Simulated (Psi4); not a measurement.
# A workflow on AlCl3 (SMILES [Cl][Al]([Cl])[Cl])

Aim: a structure relaxation (B3LYP/6-31G*), then vibrational wavenumbers of AlCl3. Input form: an ASE script.

Program for the calculation: Psi4 1.11.

## 1. The system as given

AlCl3 has 4 atoms, charge 0, and is taken as a singlet. As SMILES, `[Cl][Al]([Cl])[Cl]`. Geometry: a GFN2-xTB relaxation, a rough one for these elements and not checked as a minimum. The run starts from this shape.

Bond lengths: Al1–Cl2 2.030 Å, Al1–Cl3 2.030 Å, Al1–Cl4 2.030 Å. Angles: Cl2–Al1–Cl3 120.0°, Cl2–Al1–Cl4 120.0°, Cl3–Al1–Cl4 120.0°.

## 2. A structure relaxation at B3LYP/6-31G(d) (density fitting, Cartesian functions) (run 1)

File alcl3.xyz:

```xyz
4
AlCl3
Al    -0.000090    -0.000130     0.000260
Cl     2.029580    -0.026890     0.012730
Cl    -0.991250     1.771260    -0.016960
Cl    -1.038240    -1.744250     0.003970
```

File run.py:

```python
import numpy as np
from ase.calculators.psi4 import Psi4
from ase.io import read
from ase.optimize import LBFGS

mol = read('alcl3.xyz')
calc = Psi4(atoms=mol, method='b3lyp', basis='6-31G*', memory='1600MB', num_threads=1, charge=0, multiplicity=1, label='psi4-calc')
mol.calc = calc

opt = LBFGS(mol)
done = opt.run(fmax=0.01, steps=60)
print('converged:', done)
for s, p in zip(mol.symbols, mol.positions):
    print(f'{s:2s} {p[0]:12.6f} {p[1]:12.6f} {p[2]:12.6f}')
```

Launch:

```bash
$ python run.py
```

psi4-calc.dat:

```text
gradient() will perform analytic gradient computation.

   => Loading Basis Set <=

    Name: 6-31G*
    Role: ORBITAL
    Keyword: BASIS

         ---------------------------------------------------------
                                   SCF
                              RKS Reference
                        1 Threads,   1525 MiB Core
         ---------------------------------------------------------

  ==> Geometry <==

    Molecular point group: c1
    Full point group: C1

    Geometry (in Angstrom), charge = 0, multiplicity = 1:

       Center              X                  Y                   Z               Mass
    ------------   -----------------  -----------------  -----------------  -----------------
         AL           0.000025970819    -0.000080967197     0.000171643648    26.981538530000
         CL           2.087425470509    -0.027809471424     0.013135040209    34.968852682000
         CL          -1.019731490769     1.821430262397    -0.017396700118    34.968852682000
         CL          -1.067714018505    -1.793558317675     0.004129221773    34.968852682000

  Running in c1 symmetry.

  Rotational constants: A =      0.07377  B =      0.07374  C =      0.03688 [cm^-1]
  Rotational constants: A =   2211.42422  B =   2210.61601  C =   1105.51003 [MHz]
  Nuclear repulsion =  294.961261144384196

  Charge       = 0
  Multiplicity = 1
  Electrons    = 64
  Nalpha       = 32
  Nbeta        = 32

  ==> Algorithm <==

  SCF Algorithm Type is DF.
  DIIS enabled.
  MOM disabled.
  Fractional occupation disabled.
  Guess Type is SAD.
  Energy threshold   = 1.00e-08
  Density threshold  = 1.00e-08
  Integral threshold = 1.00e-12

  ==> Primary Basis <==

  Basis Set: 6-31G*
    Blend: 6-31G*
    Number of shells: 32
    Number of basis functions: 76
    Number of Cartesian functions: 76
    Spherical Harmonics?: false
    Max angular momentum: 2

  ==> DFT Potential <==

   => LibXC <=

    Version 7.1.2

   => Composite Functional: B3LYP <=

    B3LYP Hyb-GGA Exchange-Correlation Functional

    Deriv               =              1
    GGA                 =           TRUE
    Meta                =          FALSE

    Exchange Hybrid     =           TRUE
    MP2 Hybrid          =          FALSE

   => Exchange Functionals <=

    0.0800   Slater exchange
    0.7200         Becke 88

   => Exact (HF) Exchange <=

    0.2000               HF

   => Correlation Functionals <=

    0.1900   Vosko, Wilk & Nusair (VWN5_RPA)
    0.8100   Lee, Yang & Parr

   => LibXC Density Thresholds  <==

    XC_HYB_GGA_XC_B3LYP:  1.00E-15

   => Molecular Quadrature <=

    Radial Scheme          =       TREUTLER
    Pruning Scheme         =           NONE
    Nuclear Scheme         =       TREUTLER

    Blocking Scheme        =         OCTREE
    BS radius alpha        =              1
    Pruning alpha          =              1
    Radial Points          =             75
    Spherical Points       =            302
    Total Points           =          85623
    Total Blocks           =            752
    Max Points             =            256
    Max Functions          =             69
    Weights Tolerance      =       1.00E-15

   => Loading Basis Set <=

    Name: (6-31G* AUX)
    Role: JKFIT
    Keyword: DF_BASIS_SCF

  ==> Integral Setup <==

  DFHelper Memory: AOs need 0.025 GiB; user supplied 0.986 GiB.
  SCF_SUBTYPE=INCORE selected. In-core MEM_DF algorithm will be used.
  Using in-core AOs.

  ==> MemDFJK: Density-Fitted J/K Matrices <==

    J tasked:                   Yes
    K tasked:                   Yes
    wK tasked:                   No
    Memory [MiB]:              1009
    Algorithm:                 Core
    Schwarz Cutoff:           1E-12
    Mask sparsity (%):       4.7091
    Fitting Condition:        1E-10

   => Auxiliary Basis Set <=

  Basis Set: (6-31G* AUX)
    Blend: CC-PVDZ-JKFIT
    Number of shells: 144
    Number of basis functions: 520
    Number of Cartesian functions: 520
    Spherical Harmonics?: false
    Max angular momentum: 3

  Cached 100.0% of DFT collocation blocks in 0.131 [GiB].

  Minimum eigenvalue in the overlap matrix is 1.0077173631E-02.
  Reciprocal condition number of the overlap matrix is 1.8713631986E-03.
    Using symmetric orthogonalization.

  ==> Pre-Iterations <==

  SCF Guess: Superposition of Atomic Densities via on-the-fly atomic UHF (no occupation information).

   -------------------------
    Irrep   Nso     Nmo
   -------------------------
     A         76      76
   -------------------------
    Total      76      76
   -------------------------

  ==> Iterations <==

                           Total Energy        Delta E     RMS |[F,P]|

   @DF-RKS iter SAD: -1623.02309974268360   -1.62302e+03   0.00000e+00
   @DF-RKS iter   1: -1623.15588638775944   -1.32787e-01   4.87282e-03 ADIIS/DIIS
   @DF-RKS iter   2: -1623.16718941866702   -1.13030e-02   4.57710e-03 ADIIS/DIIS
   @DF-RKS iter   3: -1623.23190608189134   -6.47167e-02   6.02612e-04 ADIIS/DIIS
   @DF-RKS iter   4: -1623.23322393555918   -1.31785e-03   5.00055e-05 DIIS
   @DF-RKS iter   5: -1623.23323221261489   -8.27706e-06   3.95665e-06 DIIS
   @DF-RKS iter   6: -1623.23323226158391   -4.89690e-08   2.03562e-07 DIIS
   @DF-RKS iter   7: -1623.23323226181856   -2.34650e-10   2.66679e-08 DIIS
   @DF-RKS iter   8: -1623.23323226182129   -2.72848e-12   1.40027e-08 DIIS
   @DF-RKS iter   9: -1623.23323226182288   -1.59162e-12   2.60393e-09 DIIS
  Energy and wave function converged.

  ==> Post-Iterations <==

   Electrons on quadrature grid:
      Ntotal   =   64.0000002444 ; deviation = 2.444e-07

    Orbital Energies [Eh]
    ---------------------

    Doubly Occupied:

       1A   -101.558014     2A   -101.557990     3A   -101.557978
       4A    -56.157520     5A     -9.476617     6A     -9.476587
       7A     -9.476570     8A     -7.236998     9A     -7.236968
      10A     -7.236925    11A     -7.232682    12A     -7.232653
      13A     -7.232641    14A     -7.231844    15A     -7.231813
      16A     -7.231808    17A     -4.238611    18A     -2.794840
      19A     -2.790324    20A     -2.790321    21A     -0.848273
      22A     -0.832094    23A     -0.832058    24A     -0.472356
      25A     -0.408317    26A     -0.408296    27A     -0.373216
      28A     -0.356505    29A     -0.356476    30A     -0.350217
      31A     -0.350188    32A     -0.333263

    Virtual:

      33A     -0.065657    34A     -0.054467    35A      0.052419
      36A      0.052449    37A      0.092236    38A      0.143521
      39A      0.173397    40A      0.173434    41A      0.329286
      42A      0.329317    43A      0.345501    44A      0.365022
      45A      0.365028    46A      0.440389    47A      0.440422
      48A      0.455313    49A      0.455347    50A      0.512373
      51A      0.531544    52A      0.535749    53A      0.569980
      54A      0.608548    55A      0.608587    56A      0.625761
      57A      0.625832    58A      0.833392    59A      0.848002
      60A      0.848053    61A      0.848845    62A      0.850493
      63A      0.850521    64A      0.859656    65A      0.890434
      66A      0.957205    67A      0.957249    68A      1.012366
      69A      1.012433    70A      1.161125    71A      1.279428
      72A      1.279580    73A      2.059375    74A      4.235651
      75A      4.244049    76A      4.244189

    Final Occupation by Irrep:
              A
    DOCC [    32 ]
    NA   [    32 ]
    NB   [    32 ]

  @DF-RKS Final Energy: -1623.23323226182288

   => Energetics <=

    Nuclear Repulsion Energy =            294.9612611443841956
    One-Electron Energy =               -2831.3069822131410547
    Two-Electron Energy =                 996.4916071016086789
    DFT Exchange-Correlation Energy =     -83.3791182946745266
    Empirical Dispersion Energy =           0.0000000000000000
    VV10 Nonlocal Energy =                  0.0000000000000000
    Total Energy =                      -1623.2332322618228773

Computation Completed

Properties will be evaluated at   0.000000,   0.000000,   0.000000 [a0]

Properties computed using the SCF density matrix

 Multipole Moments:

 ------------------------------------------------------------------------------------
     Multipole            Electronic (a.u.)      Nuclear  (a.u.)        Total (a.u.)
 ------------------------------------------------------------------------------------

 L = 1.  Multiply by 2.5417464519 to convert [e a0] to [Debye]
 Dipole X            :         -0.0001617           -0.0000057           -0.0001675
 Dipole Y            :         -0.0005719            0.0000179           -0.0005540
 Dipole Z            :          0.0004143           -0.0000379            0.0003763
 Magnitude           :                                                    0.0006903

 ------------------------------------------------------------------------------------

	total time  =          2 seconds =       0.03 minutes

         ------------------------------------------------------------
                                   SCF GRAD
         ------------------------------------------------------------

  ==> Geometry <==

    Molecular point group: c1
    Full point group: C1

    Geometry (in Angstrom), charge = 0, multiplicity = 1:

       Center              X                  Y                   Z               Mass
    ------------   -----------------  -----------------  -----------------  -----------------
         AL           0.000025970819    -0.000080967197     0.000171643648    26.981538530000
         CL           2.087425470509    -0.027809471424     0.013135040209    34.968852682000
         CL          -1.019731490769     1.821430262397    -0.017396700118    34.968852682000
         CL          -1.067714018505    -1.793558317675     0.004129221773    34.968852682000

  Nuclear repulsion =  294.961261144384196

  ==> Basis Set <==

  Basis Set: 6-31G*
    Blend: 6-31G*
    Number of shells: 32
    Number of basis functions: 76
    Number of Cartesian functions: 76
    Spherical Harmonics?: false
    Max angular momentum: 2

  ==> DFJKGrad: Density-Fitted SCF Gradients <==

    Gradient:                    1
    J tasked:                  Yes
    K tasked:                  Yes
    wK tasked:                  No
    Integrals threads:           1
    Memory [MiB]:             1144
    Schwarz Cutoff:          1E-12
    Fitting Condition:       1E-10

   => Auxiliary Basis Set <=

  Basis Set: (6-31G* AUX)
    Blend: CC-PVDZ-JKFIT
    Number of shells: 144
    Number of basis functions: 520
    Number of Cartesian functions: 520
    Spherical Harmonics?: false
    Max angular momentum: 3

  ==> DFT Potential <==

   => LibXC <=

    Version 7.1.2

   => Composite Functional: B3LYP <=

    B3LYP Hyb-GGA Exchange-Correlation Functional

    Deriv               =              1
    GGA                 =           TRUE
    Meta                =          FALSE

    Exchange Hybrid     =           TRUE
    MP2 Hybrid          =          FALSE

   => Exchange Functionals <=

    0.0800   Slater exchange
    0.7200         Becke 88

   => Exact (HF) Exchange <=

    0.2000               HF

   => Correlation Functionals <=

    0.1900   Vosko, Wilk & Nusair (VWN5_RPA)
    0.8100   Lee, Yang & Parr

   => LibXC Density Thresholds  <==

    XC_HYB_GGA_XC_B3LYP:  1.00E-15

   => Molecular Quadrature <=

    Radial Scheme          =       TREUTLER
    Pruning Scheme         =           NONE
    Nuclear Scheme         =       TREUTLER

    Blocking Scheme        =         OCTREE
    BS radius alpha        =              1
    Pruning alpha          =              1
    Radial Points          =             75
    Spherical Points       =            302
    Total Points           =          85623
    Total Blocks           =            752
    Max Points             =            256
    Max Functions          =             69
    Weights Tolerance      =       1.00E-15

  -Total Gradient:
     Atom            X                  Y                   Z
    ------   -----------------  -----------------  -----------------
       1       -0.000053314065    -0.000096597777     0.000013208989
       2        0.000158558129     0.000023494309    -0.000003827697
       3        0.000112142066    -0.000156650172    -0.000002014242
       4        0.000018527921    -0.000045750886    -0.000004263202

	total time  =          1 seconds =       0.02 minutes
```

Standard output:

```text
Step     Time          Energy          fmax
LBFGS:    0 19:52:55   -44170.326731        1.203649
LBFGS:    1 19:52:58   -44170.378041        0.822119
LBFGS:    2 19:53:01   -44170.425646        0.092903
LBFGS:    3 19:53:04   -44170.426156        0.013188
LBFGS:    4 19:53:07   -44170.426172        0.010463
LBFGS:    5 19:53:10   -44170.426232        0.014867
LBFGS:    6 19:53:13   -44170.426091        0.009907
converged: True
Al     0.000382     0.000002     0.000163
Cl     2.087782    -0.027726     0.013127
Cl    -1.019375     1.821514    -0.017405
Cl    -1.067358    -1.793475     0.004121
```

Run time: 23 s. Hardware: 1 thread of Intel Xeon at 2.60GHz (Ice Lake), shared host; peak memory 0.47 GiB.

Step by step:

```csv
step,energy from the first frame kept (eV),largest force (eV/Å)
0,0.0000,1.2036
1,-0.0513,0.8221
2,-0.0989,0.0929
3,-0.0994,0.0132
4,-0.0994,0.0105
5,-0.0995,0.0149
6,-0.0994,0.0099
```

After the run. Bond lengths: Al1–Cl2 2.088 Å, Al1–Cl3 2.088 Å, Al1–Cl4 2.087 Å. Angles: Cl2–Al1–Cl3 120.0°, Cl2–Al1–Cl4 120.0°, Cl3–Al1–Cl4 120.0°.

## 3. The harmonic vibrations at B3LYP/6-31G(d) (density fitting, Cartesian functions) (run 2)

File alcl3.xyz:

```xyz
4
AlCl3
Al     0.000031    -0.000076     0.000156
Cl     2.087431    -0.027804     0.013119
Cl    -1.019726     1.821435    -0.017412
Cl    -1.067709    -1.793553     0.004113
```

File alcl3_ase.py:

```python
import numpy as np
from ase.calculators.psi4 import Psi4
from ase.io import read
from ase.vibrations import Vibrations

a = read('alcl3.xyz')
calc = Psi4(atoms=a, method='b3lyp', basis='6-31G*', memory='1600MB', num_threads=1, charge=0, multiplicity=1, label='calc')
a.calc = calc

vib = Vibrations(a, delta=0.02)
vib.run()
vib.summary()
```

Launch:

```bash
$ python alcl3_ase.py
```

calc.dat, cut to the lines that bear on the results:

```text
[...]
  Running in c1 symmetry.
[...]
  Nuclear repulsion =  294.955577968312070
[...]
  Multiplicity = 1
[...]
  Nalpha       = 32
  Nbeta        = 32
[...]
    Number of basis functions: 76
[...]
   @DF-RKS iter   1: -1623.15588917577293   -1.32860e-01   4.87274e-03 DIIS/ADIIS
[...]
   @DF-RKS iter   9: -1623.23323380841157   -1.36424e-12   4.10169e-09 DIIS
[...]
  @DF-RKS Final Energy: -1623.23323380841157
   => Energetics <=
    Nuclear Repulsion Energy =            294.9555779683120704
    One-Electron Energy =               -2831.2954548847010301
    Two-Electron Energy =                 996.4857287441882363
    DFT Exchange-Correlation Energy =     -83.3790856362107462
    Empirical Dispersion Energy =           0.0000000000000000
    VV10 Nonlocal Energy =                  0.0000000000000000
    Total Energy =                      -1623.2332338084115690
[...]
 Multipole Moments:
 ------------------------------------------------------------------------------------
     Multipole            Electronic (a.u.)      Nuclear  (a.u.)        Total (a.u.)
 ------------------------------------------------------------------------------------
 L = 1.  Multiply by 2.5417464519 to convert [e a0] to [Debye]
 Dipole X            :         -0.0000562           -0.0000057           -0.0000619
 Dipole Y            :         -0.0004248            0.0000179           -0.0004068
 Dipole Z            :         -0.0123583            0.0011344           -0.0112239
 Magnitude           :                                                    0.0112314
[...]
  -Total Gradient:
     Atom            X                  Y                   Z
    ------   -----------------  -----------------  -----------------
       1       -0.000033577219    -0.000058123037    -0.000388789210
       2       -0.000081389489     0.000063096806     0.000114507547
       3        0.000008312787     0.000286107143     0.000141356418
       4        0.000002798706     0.000045974511     0.000127417911
[...]
```

On the terminal:

```text
---------------------
  #    meV     cm^-1
---------------------
  0    4.8i     38.6i
  1    3.7i     29.8i
  2    1.9i     15.4i
  3    3.8      30.8
  4    4.1      33.2
  5    4.5      36.5
  6   18.0     145.5
  7   18.2     146.6
  8   24.6     198.1
  9   46.5     374.8
 10   76.2     614.3
 11   76.2     615.0
---------------------
Zero-point energy: 0.136 eV
```

Run time: 78 s. Hardware: 1 thread of Intel Xeon at 2.60GHz (Ice Lake), shared host; peak memory 0.7 GiB.

## 4. Outcome

```
                                    quantity           value
run 1, B3LYP/6-31G*: total energy at the end  -1623.23323 Eh
          run 1, B3LYP/6-31G*: dipole moment          0.00 D
            run 1, B3LYP/6-31G*: HOMO energy        -9.07 eV
            run 1, B3LYP/6-31G*: LUMO energy        -1.79 eV
          run 1, B3LYP/6-31G*: HOMO–LUMO gap         7.28 eV
```

The optimisation (run 1, B3LYP/6-31G*) took 6 steps and changed the energy by -0.099 eV.
